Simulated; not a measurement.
# Fe2As: the cost of one run

Program: an electronic-structure code. Level of theory: DFT PBE+U, scalar-relativistic, plane waves, PAW. These are calculated values, not measurements.

1 further run of the same task is left out (it didn't finish).

## (1) The structure to begin with

Symmetry: P4/nmm, No. 129, tetragonal system. The conventional cell has a = 3.627 Å, b = 3.627 Å, c = 5.973 Å, α = 90.00°, β = 90.00°, γ = 90.00°. Fe (site symmetry -4m2) is surrounded by 4 As at 2.41 Å and 8 Fe at 2.56 to 2.68 Å. Fe (site symmetry 4mm) has 5 As at 2.42 to 2.59 Å and 4 Fe at 2.68 Å as nearest neighbours. Around As (site symmetry 4mm) lie 9 Fe at 2.41 to 2.59 Å.

Coordinates:

```cif
data_structure
_symmetry_space_group_name_H-M 'P4/nmm:1'
_symmetry_Int_Tables_number 129
_cell_length_a 3.6270
_cell_length_b 3.6270
_cell_length_c 5.9730
_cell_angle_alpha 90.000
_cell_angle_beta 90.000
_cell_angle_gamma 90.000
_cell_volume 78.58
loop_
_atom_site_label
_atom_site_type_symbol
_atom_site_symmetry_multiplicity
_atom_site_Wyckoff_symbol
_atom_site_fract_x
_atom_site_fract_y
_atom_site_fract_z
_atom_site_occupancy
Fe1 Fe 2 a 0.00000 0.00000 0.00000 1
Fe2 Fe 2 c 0.00000 0.50000 0.33000 1
As1 As 2 c 0.00000 0.50000 0.73500 1
```

The structure rests on an entry of the Crystallography Open Database; cell or positions may have been set otherwise for this series.

## (2) Single point: Fe2As, moments +−+−+−−+

Input file input.yaml:

```yaml
crystal:
  lattice:
    - [3.627, 0.0, 0.0]
    - [0.0, 3.627, 0.0]
    - [0.0, 0.0, 11.946]
  atoms:
    - { symbol: Fe, position: [0.0, 0.0, 0.0], spin: 2.0 }
    - { symbol: Fe, position: [0.0, 0.0, 0.5], spin: -2.0 }
    - { symbol: Fe, position: [0.5, 0.5, 0.0], spin: 2.0 }
    - { symbol: Fe, position: [0.5, 0.5, 0.5], spin: -2.0 }
    - { symbol: Fe, position: [0.0, 0.5, 0.165], spin: 2.0 }
    - { symbol: Fe, position: [0.0, 0.5, 0.665], spin: -2.0 }
    - { symbol: Fe, position: [0.5, 0.0, 0.335], spin: -2.0 }
    - { symbol: Fe, position: [0.5, 0.0, 0.835], spin: 2.0 }
    - { symbol: As, position: [0.0, 0.5, 0.3675] }
    - { symbol: As, position: [0.0, 0.5, 0.8675] }
    - { symbol: As, position: [0.5, 0.0, 0.1325] }
    - { symbol: As, position: [0.5, 0.0, 0.6325] }
magnetization:
  spin_polarized: true
scf:
  occupations: { method: gaussian, width: 0.05 }
output:
  forces: true
  stress: true
  populations: true
  write_density: true
  write_potential: true
  elf: true
  volumetric_format: npy
hamiltonian:
  hubbard: { sites: [{ species: Fe, l: d, u_eff: 2.0 }] }
  xc: pbe
kpoints:
  mp_grid: { grid: [14, 14, 4] }
```

Command:

```console
dft run input.yaml --threads 4 --pin off --max-ram 8192MiB --backend cpu --events-out ev --progress --plain --runs-dir out
```

Q: Estimate wall time and peak memory on 4 threads of Arm Neoverse V1, shared host.

About 5 min, with a peak of 3.9 GiB.
